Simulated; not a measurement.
# LiNbO2: the band gap up the ladder of functionals

One table from this session's results is given with a row withheld; the runs are named, their logs left out.

Program: an electronic-structure code. PAW datasets, plane waves. No spin polarisation and no zero-point or thermal motion.

### The system as given

The cell was relaxed beforehand with r2SCAN.

The symmetry is P6_3/mmc (No. 194, hexagonal); a = 2.903 Å, c = 10.435 Å in the conventional setting, 9.52 Å³ an atom. Around Li lie 6 O at 2.11 Å; around Nb lie 6 O at 2.14 Å; around O lie 3 Li at 2.11 Å and 3 Nb at 2.14 Å.

Structure file:

```xyz
8
Lattice="2.9032 0.0000 0.0000 -1.4516 2.5143 0.0000 0.0000 0.0000 10.4352" Properties=species:S:1:pos:R:3 pbc="T T T"
Li    0.0000    0.0000    0.0000
Li    0.0000    0.0000    5.2176
Nb    0.0000    1.6762    7.8264
Nb    1.4516    0.8381    2.6088
O     0.0000    1.6762    1.2854
O     1.4516    0.8381    6.5030
O     0.0000    1.6762    3.9322
O     1.4516    0.8381    9.1498
```

The first run:

The input, input.yaml:

```yaml
crystal:
  lattice:
    - [2.9032350451, 0.0, 0.0]
    - [-1.4516175225, 2.5142753022, 0.0]
    - [0.0, 0.0, 10.435246406]
  atoms:
    - { symbol: Li, position: [0.0, 0.0, 0.0] }
    - { symbol: Li, position: [0.0, 0.0, 0.5] }
    - { symbol: Nb, position: [0.3333333333, 0.6666666667, 0.75] }
    - { symbol: Nb, position: [0.6666666667, 0.3333333333, 0.25] }
    - { symbol: O, position: [0.3333333333, 0.6666666667, 0.1231797296] }
    - { symbol: O, position: [0.6666666667, 0.3333333333, 0.6231797296] }
    - { symbol: O, position: [0.3333333333, 0.6666666667, 0.3768202704] }
    - { symbol: O, position: [0.6666666667, 0.3333333333, 0.8768202704] }
kpoints:
  mp_grid: { grid: [12, 12, 4] }
  band_path:
    path:
      - [[0.0, 0.0, 0.0], [0.5, 4.478885587364e-17, 0.0], [0.3333333333333, 0.3333333333333, 0.0], [0.0, 0.0, 0.0], [0.0, 0.0, 0.5], [0.5, 4.478885587364e-17, 0.5], [0.3333333333333, 0.3333333333333, 0.5], [0.0, 0.0, 0.5]]
      - [[0.5, 4.478885587364e-17, 0.5], [0.5, 4.478885587364e-17, 0.0]]
      - [[0.3333333333333, 0.3333333333333, 0.5], [0.3333333333333, 0.3333333333333, 0.0]]
    npoints: 10
hamiltonian:
  xc: pbe
scf:
  occupations: { method: fermi_dirac, width: 0.02 }
  n_extra_bands: 6
output:
  forces: true
  stress: true
  eigenvalues: true
```

The run is started by

```sh
$ dft run input.yaml --threads 4 --pin off --max-ram 9216MiB --backend cpu --events-out ev --progress --plain --runs-dir out
```

Steps of the session up to this table: PBE band path; r2SCAN; Single point with HSE06; PBE+SOC; Single point with PBE0; LDA; Quasiparticle levels, G0W0@PBE; One-shot GW from PBE; Single point with DDH-PBE0; r2SCAN0 at the same geometry.

One of the session's tables, all rows but one given; the rest of the session is left out.

| level | gap (eV) |
| --- | --- |
| PBE | 1.66 |
| r2SCAN | 1.84 |
| HSE06 | 2.41 |
| PBE+SOC | 1.61 |
| PBE0 | ? |
| LDA | 1.62 |
| G0W0@PBE (227 empty bands) | 2.36 |
| G0W0@PBE (417 empty bands) | 2.38 |
| DDH-PBE0 | 2.32 |
| r2SCAN0 | 3.24 |

Estimate the missing values for PBE0.

As computed: gap (eV): 3.11. In the column «gap (eV)» it lies between HSE06 (2.41) and r2SCAN0 (3.24).

Meshes: PBE 12×12×4, r2SCAN 12×12×4, HSE06 6×6×2, PBE+SOC 12×12×4, PBE0 6×6×2, LDA 12×12×4, DDH-PBE0 6×6×2, r2SCAN0 6×6×2

PBE reaches 70 % of the G0W0@PBE value, and r2SCAN 78 %. PBE0 lies 0.70 eV above HSE06, which differs from it by screening the long-range exchange. G0W0 here is at a finite number of bands, screening cutoff and k mesh, not at the basis limit.

Limits of these values: Warnings in the runs' records: stress exchange threshold loose, stress scf threshold loose.

Time and hardware: 10 timed runs behind this (inputs of 8 atoms) took 2.6 s to 3.5 min of wall time each (median 48 s), on 4 threads of Intel Xeon Platinum 8488C (Sapphire Rapids). For example: LDA single point, 2.6 s; PBE band structure, 4.7 s; r2SCAN single point, 5.4 s; PBE0 single point, 44 s; r2SCAN0 single point, 53 s; HSE06 single point, 57 s. The times give a sense of scale, and aren't a controlled comparison. The hosts were shared, so the times are rough. The program was a development build.
